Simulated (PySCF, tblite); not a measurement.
**C₄H₁₁BClP: geometry, infrared bands and NMR shifts**

Aim: predict the infrared bands and NMR shifts of C₄H₁₁BClP (`[PH3+][B@H-](CCl)C1CC1`).

Programs: tblite 0.8.0 and PySCF 2.14.0, with density-fitted response routines of our own. Each step states its level of theory. These are calculated values for one molecule in the gas phase, unless marked as measured. Atoms are numbered from 0 throughout.

**1. Starting geometry**

18 atoms, charge 0, multiplicity 1; geometry from: force field or distance geometry start.

Bonds of the start (Å): P0–B1 1.89, B1–C2 1.61, C2–Cl3 1.77, B1–C4 1.60, C4–C5 1.50, C5–C6 1.49, C6–C4 1.52, P0–H7 1.42, P0–H8 1.41, P0–H9 1.42, B1–H10 1.18, C2–H11 1.11, C2–H12 1.12, C4–H13 1.11, C5–H14 1.12, C5–H15 1.12, C6–H16 1.10, C6–H17 1.10.

**2. Relaxing the molecule with GFN2-xTB**

What the job is given:

```
{"job": {"kind": "relax", "xc": "GFN2-xTB", "basis": "xTB"}, "charge": 0, "multiplicity": 1}
P     -1.043500     1.443100    -0.025500
B     -0.540600    -0.230000    -0.758400
C     -1.456800    -1.401800    -0.149200
Cl    -2.472400    -0.845600     1.184900
C      0.946100    -0.617400    -0.319200
C      2.021100     0.420400    -0.256000
C      1.317000     0.029300     1.003000
H     -1.771900     1.298800     1.186200
H      0.066500     2.300200     0.140600
H     -1.960000     2.037800    -0.934000
H     -0.665900    -0.218900    -1.927000
H     -0.839100    -2.239600     0.240200
H     -2.081200    -1.849400    -0.958000
H      1.224000    -1.678600    -0.499200
H      1.808800     1.440300    -0.673000
H      3.052300     0.010000    -0.392100
H      1.742200    -0.691200     1.718700
H      0.644800     0.799000     1.406400
```

Launch:

```console
> OMP_NUM_THREADS=1 python probes_run.py task.json out
```

This one command runs all jobs of the session in turn.

Output:

```text
step      E/eV     max force
  0    -609.53431    1.401
  1    -609.73795    1.108
  2    -609.96919    0.982
  3    -610.08504    0.884
  4    -610.19265    0.653
  5    -610.23282    0.572
  6    -610.26915    0.527
  7    -610.29119    0.421
  8    -610.31022    0.310
  9    -610.32699    0.293
 10    -610.34150    0.266
 11    -610.35136    0.225
 12    -610.35910    0.226
 13    -610.36628    0.219
 14    -610.37246    0.190
 15    -610.37798    0.172
 16    -610.38420    0.276
 17    -610.39247    0.317
 18    -610.40249    0.281
 19    -610.41173    0.251
 20    -610.41885    0.195
 21    -610.42561    0.220
 22    -610.43315    0.278
 23    -610.44085    0.249
 24    -610.44822    0.199
 25    -610.45533    0.202
 26    -610.46262    0.214
 27    -610.47010    0.280
 28    -610.47689    0.240
 29    -610.48255    0.159
 30    -610.48750    0.177
 31    -610.49174    0.155
 32    -610.49576    0.160
 33    -610.50055    0.170
 34    -610.50660    0.195
 35    -610.51308    0.208
 36    -610.51780    0.233
 37    -610.52087    0.169
 38    -610.52513    0.135
 39    -610.53004    0.154
 40    -610.53396    0.116
 41    -610.53632    0.121
 42    -610.53774    0.092
 43    -610.53888    0.105
 44    -610.54009    0.083
 45    -610.54100    0.062
 46    -610.54155    0.056
 47    -610.54200    0.072
 48    -610.54260    0.080
 49    -610.54336    0.081
 50    -610.54414    0.079
 51    -610.54483    0.070
 52    -610.54545    0.051
 53    -610.54611    0.087
 54    -610.54675    0.089
 55    -610.54725    0.054
 56    -610.54755    0.034
 57    -610.54772    0.028
 58    -610.54786    0.035
 59    -610.54799    0.033
 60    -610.54811    0.032
 61    -610.54819    0.019
 62    -610.54823    0.015
 63    -610.54825    0.011
 64    -610.54827    0.015
 65    -610.54830    0.015
 66    -610.54832    0.013
 67    -610.54835    0.015
 68    -610.54839    0.015
 69    -610.54844    0.023
 70    -610.54851    0.023
 71    -610.54859    0.025
 72    -610.54867    0.024
 73    -610.54874    0.024
 74    -610.54885    0.033
 75    -610.54900    0.037
 76    -610.54923    0.044
 77    -610.54955    0.051
 78    -610.54995    0.055
 79    -610.55038    0.066
 80    -610.55077    0.056
 81    -610.55112    0.037
 82    -610.55144    0.050
 83    -610.55176    0.053
 84    -610.55101    0.168
 85    -610.55226    0.047
 86    -610.55254    0.046
 87    -610.55302    0.135
 88    -610.55362    0.039
 89    -610.55387    0.040
 90    -610.55453    0.115
 91    -610.55499    0.043
 92    -610.55527    0.031
 93    -610.55562    0.029
 94    -610.55581    0.029
 95    -610.55601    0.032
 96    -610.55617    0.034
 97    -610.55631    0.031
 98    -610.55644    0.023
 99    -610.55658    0.026
100    -610.55672    0.025
101    -610.55679    0.030
102    -610.55686    0.018
103    -610.55690    0.016
104    -610.55695    0.012
105    -610.55699    0.014
106    -610.55707    0.017
107    -610.55715    0.022
108    -610.55723    0.018
109    -610.55728    0.012
110    -610.55731    0.013
111    -610.55733    0.011
112    -610.55737    0.014
113    -610.55741    0.016
114    -610.55744    0.011
115    -610.55746    0.007
```

Hardware: 1 thread of Arm Neoverse N1, shared host.

Along the way: (not every step is listed)

```csv
step,energy from step 0 (eV),largest force (eV/Å)
0,0.0000,1.4008
1,-0.2036,1.1081
2,-0.4349,0.9816
3,-0.5507,0.8841
4,-0.6583,0.6528
5,-0.6985,0.5719
6,-0.7348,0.5270
7,-0.7569,0.4206
8,-0.7759,0.3100
18,-0.8682,0.2813
28,-0.9426,0.2404
38,-0.9908,0.1345
48,-1.0083,0.0803
58,-1.0136,0.0354
68,-1.0141,0.0154
78,-1.0156,0.0552
88,-1.0193,0.0390
98,-1.0221,0.0234
108,-1.0229,0.0176
110,-1.0230,0.0134
111,-1.0230,0.0114
112,-1.0231,0.0136
113,-1.0231,0.0162
114,-1.0231,0.0108
115,-1.0231,0.0071
```

Distances of close pairs at the start and the end, largest changes first:

| bond | before (Å) | after (Å) | change (Å) |
| --- | --- | --- | --- |
| P0–B1 | 1.895 | 1.964 | +0.070 |
| P0–H9 | 1.421 | 1.377 | -0.044 |
| P0–H7 | 1.421 | 1.379 | -0.043 |
| C5–H14 | 1.122 | 1.082 | -0.040 |
| B1–C2 | 1.607 | 1.647 | +0.039 |
| C5–H15 | 1.118 | 1.080 | -0.038 |
| C2–H12 | 1.116 | 1.089 | -0.027 |
| C4–H13 | 1.112 | 1.086 | -0.025 |

The final coordinates are the input of the step that follows.

**3. Harmonic vibrations with GFN2-xTB**

What the job is given:

```
{"job": {"kind": "ir", "xc": "GFN2-xTB", "basis": "xTB"}, "charge": 0, "multiplicity": 1}
P     -1.132781     1.388323    -0.103299
B     -0.498853    -0.337657    -0.794110
C     -1.537569    -1.434132    -0.137713
Cl    -2.946520    -0.569113     0.546107
C      1.016049    -0.610257    -0.323406
C      2.045639     0.468423    -0.144808
C      1.490852    -0.237585     1.052776
H     -1.324168     1.704267     1.224896
H     -0.336324     2.479505    -0.431615
H     -2.302454     1.899266    -0.620135
H     -0.626888    -0.214617    -1.977942
H     -1.106049    -1.990529     0.693469
H     -1.940626    -2.152231    -0.849684
H      1.422152    -1.547206    -0.694135
H      1.757164     1.497426    -0.314886
H      3.068374     0.265080    -0.427451
H      2.135696    -0.912408     1.596942
H      0.807548     0.309761     1.693336
```

Output:

```text
mode    cm-1     km/mol
  1     -50.3      0.95
  2      43.6      1.70
  3     161.6      8.92
  4     175.9     11.95
  5     186.2     17.18
  6     273.8      2.28
  7     297.2      1.24
  8     363.0      0.44
  9     375.9      2.55
 10     434.3      1.92
 11     526.4      0.81
 12     557.6      3.81
 13     700.7      8.61
 14     746.2      4.71
 15     804.0      1.11
 16     814.8      0.94
 17     855.0      0.43
 18     888.5     14.83
 19     949.4     78.93
 20     978.4     39.73
 21    1014.5     88.98
 22    1017.5      2.42
 23    1051.4     44.32
 24    1062.7      0.47
 25    1073.4      4.71
 26    1084.6      7.06
 27    1096.6     49.55
 28    1115.2     14.29
 29    1121.0      4.80
 30    1134.3     16.13
 31    1163.1      0.47
 32    1218.4      0.96
 33    1251.9      2.39
 34    1356.8      1.82
 35    1447.6      0.52
 36    1461.4      5.43
 37    1491.0      0.06
 38    2322.7    245.01
 39    2396.2     49.30
 40    2398.8    167.41
 41    2427.9    151.85
 42    2991.5     14.17
 43    3004.4      8.80
 44    3012.8     15.97
 45    3018.8     74.40
 46    3052.3     49.27
 47    3073.8     32.41
 48    3084.9     96.63
```

Hardware: 1 thread of Arm Neoverse N1, shared host.

Which atoms move in the most intense modes:

```csv
cm⁻¹,km/mol,atoms
949,78.9,H10 43 %
1014,89.0,H14 18 %
1097,49.5,"H7 27 %, H8 22 %"
2323,245.0,H8 97 %
2399,167.4,"H7 77 %, H9 13 %"
2428,151.8,"H9 84 %, H7 11 %"
3019,74.4,"H17 64 %, H13 24 %"
3085,96.6,"H15 50 %, H16 37 %"
```

**4. Nuclear shieldings: PBE0/pcSseg-1**

Same as in step 3 but for these lines:

```diff
@@ -1,2 +1,2 @@
-{"job": {"kind": "ir", "xc": "GFN2-xTB", "basis": "xTB"}, "charge": 0, "multiplicity": 1}
+{"job": {"kind": "nmr", "xc": "PBE0", "basis": "pcSseg-1"}, "charge": 0, "multiplicity": 1}
 P     -1.132781     1.388323    -0.103299
```

Level: GIAO PBE0/pcSseg-1 NMR shielding, non-relativistic, gas phase.

Output:

```text
coarse grid: 15504 points
cycle   1  E = -984.7223157402  dE =  8.243e-01  |g| = 4.515e-01  |ddm| = 3.730e+00
cycle   2  E = -984.7073374371  dE =  1.498e-02  |g| = 5.199e-01  |ddm| = 1.303e+00
cycle   3  E = -984.7851689216  dE = -7.783e-02  |g| = 7.021e-02  |ddm| = 7.451e-01
cycle   4  E = -984.7862400852  dE = -1.071e-03  |g| = 2.538e-02  |ddm| = 1.023e-01
cycle   5  E = -984.7863795523  dE = -1.395e-04  |g| = 6.302e-03  |ddm| = 2.732e-02
cycle   6  E = -984.7863881843  dE = -8.632e-06  |g| = 2.179e-03  |ddm| = 8.283e-03
final grid: 138808 points
cycle   7  E = -984.8263296425  dE = -5.352e-05  |g| = 8.785e-03  |ddm| = 3.516e-02
cycle   8  E = -984.8263213086  dE =  8.334e-06  |g| = 1.039e-02  |ddm| = 1.842e-02
cycle   9  E = -984.8263489703  dE = -2.766e-05  |g| = 7.933e-04  |ddm| = 1.056e-02
cycle  10  E = -984.8263490987  dE = -1.284e-07  |g| = 2.256e-04  |ddm| = 1.233e-03
cycle  11  E = -984.8263491101  dE = -1.141e-08  |g| = 7.269e-05  |ddm| = 2.867e-04
cycle  12  E = -984.8263491113  dE = -1.269e-09  |g| = 1.793e-05  |ddm| = 8.876e-05
cycle  13  E = -984.8263491114  dE = -9.550e-11  |g| = 3.534e-06  |ddm| = 2.832e-05
converged SCF energy = -984.8263491114

GIAO shielding tensors (ppm)
atom      isotropic    diamagn.    paramagn.     s11        s22        s33       span
  0 P      508.275     965.743    -457.468    475.440    506.018    543.369     67.929
  1 B      117.602     180.915     -63.313     87.082    130.248    135.475     48.393
  2 C      147.921     249.182    -101.260    124.623    134.290    184.851     60.228
  3 Cl     822.705    1147.270    -324.566    615.107    896.376    956.631    341.523
  4 C      183.170     247.276     -64.106    146.901    182.749    219.861     72.960
  5 C      180.721     253.475     -72.754    154.090    172.541    215.531     61.441
  6 C      181.738     252.157     -70.418    151.348    174.343    219.524     68.176
  7 H       28.088      29.306      -1.218     24.072     25.878     34.315     10.243
  8 H       28.659      29.883      -1.224     22.903     26.980     36.093     13.190
  9 H       27.856      29.148      -1.292     22.089     26.263     35.215     13.126
 10 H       28.149      28.174      -0.025     26.254     27.812     30.382      4.128
 11 H       28.753      30.389      -1.637     23.948     28.312     33.998     10.050
 12 H       28.504      29.433      -0.929     23.434     27.418     34.659     11.225
 13 H       31.858      30.873       0.986     24.838     28.391     42.345     17.507
 14 H       32.023      32.601      -0.578     24.530     31.644     39.895     15.364
 15 H       31.225      30.167       1.058     24.855     26.591     42.228     17.373
 16 H       31.162      30.305       0.857     25.193     26.409     41.884     16.691
 17 H       32.049      32.249      -0.199     25.474     31.124     39.551     14.078
```

Wall time 50 s (1 thread of Arm Neoverse N1, shared host); peak memory 0.85 GiB.

Shifts follow as δ = σ(reference) − σ, with reference shieldings (ppm) from runs at the same level and on the same kind of geometry: 1H TMS 31.72, 13C TMS 186.9, 31P H3PO4 318.4, 11B BF3·OEt2 100.1, 35Cl HCl 950. The references are single molecules in the gas phase, so shifts against H2O, NH3, PH3, H3PO4 or CFCl3 are not on the usual liquid scales and can be off by tens of ppm. Atoms listed in one row are averaged.

| atoms | environment | σ (ppm) | δ (ppm) | δ scaled to CDCl3 |
| --- | --- | --- | --- | --- |
| C2 | sp3 CH2 bonded to B and Cl | 147.9 | 39.0 | 36.2 |
| C5 | three-membered-ring carbon | 180.7 | 6.2 | 4.1 |
| C6 | three-membered-ring carbon | 181.7 | 5.2 | 3.1 |
| C4 | three-membered-ring carbon | 183.2 | 3.8 | 1.7 |
| H10 | hydrogen on a boron bonded to 2 C, P | 28.15 | 3.57 | – |
| H7, H8, H9 | hydrogen on a phosphorus bonded to B | 28.20 | 3.52 | – |
| H12 | hydrogen on an sp3 CH2 bonded to B and Cl | 28.50 | 3.21 | 3.13 |
| H11 | hydrogen on an sp3 CH2 bonded to B and Cl | 28.75 | 2.96 | 2.90 |
| H16 | hydrogen on a three-membered-ring carbon | 31.16 | 0.56 | 0.63 |
| H15 | hydrogen on a three-membered-ring carbon | 31.22 | 0.49 | 0.57 |
| H13 | hydrogen on a three-membered-ring carbon | 31.86 | -0.14 | -0.03 |
| H14 | hydrogen on a three-membered-ring carbon | 32.02 | -0.31 | -0.18 |
| H17 | hydrogen on a three-membered-ring carbon | 32.05 | -0.33 | -0.21 |
| P0 | phosphorus bonded to B, 3 H | 508.3 | -189.9 | – |
| B1 | boron bonded to 2 C, P, H | 117.6 | -17.5 | – |
| Cl3 | chlorine bonded to C | 823 | 127 | – |

The scaled column applies a straight-line fit of computed shieldings to shifts measured in CDCl3, with any fitted terms for Cl, Br or S neighbours (root-mean-square error 0.16 ppm for H, 1.9 ppm for C).

The run also stored atomic charges by several schemes (e):

```
atoms  Mulliken    IAO  Hirshfeld  ESP fit
   P0      0.01   0.56       0.28     0.34
   B1      0.11  -0.27      -0.04     0.10
   C2     -0.36  -0.35      -0.10    -0.33
  Cl3     -0.21  -0.13      -0.05    -0.18
   C4     -0.41  -0.23      -0.11    -0.16
   C5     -0.21  -0.29      -0.10    -0.49
   C6     -0.22  -0.30      -0.10    -0.18
```

Mayer bond orders: P0–B1 0.71, B1–C2 0.86, C2–Cl3 0.90, B1–C4 0.92, C4–C5 0.97, C5–C6 0.97, C6–C4 0.95.

Ring of atoms C4, C5, C6: NICS(0) -44.3, NICS(1) -8.8, NICS(1)zz -25.6 ppm (means of both faces).

In rings of three or four atoms NICS is ruled by the nearby σ bonds, so it says little on aromaticity.

**5. Outcome**

| quantity | value |
| --- | --- |
| strongest single infrared mode (GFN2-xTB) | 2323 cm⁻¹, 245 km/mol |
| zero-point energy (GFN2-xTB) | 87.3 kcal/mol |
| 13C shifts against TMS (PBE0/pcSseg-1) | 39.0, 6.2, 5.2, 3.8 ppm |
| 1H shifts against TMS (PBE0/pcSseg-1, means over atoms taken as alike) | 3.57, 3.52, 3.21, 2.96, 0.56, 0.49, -0.14, -0.31, -0.33 ppm |
| 31P shifts against H3PO4 (PBE0/pcSseg-1) | -189.9 ppm |
| 11B shifts against BF3·OEt2 (PBE0/pcSseg-1) | -17.5 ppm |
| 35Cl shifts against HCl (PBE0/pcSseg-1) | 127 ppm |

**Reading.** The optimisation took 115 steps and gained 1.023 eV; among the close pairs (by a distance rule), P0–B1 changed most, from 1.895 to 1.964 Å. The lowest mode is imaginary (50i cm⁻¹), so the xTB geometry is not a minimum. The strongest single mode, at 2323 cm⁻¹, moves mainly H8. Unscaled tight-binding wavenumbers are off by several per cent, some by more. Its intensities can rank the bands wrongly. At PBE0/pcSseg-1: The widest tensor belongs to Cl3: span 342 ppm, with a paramagnetic part of -325 ppm.
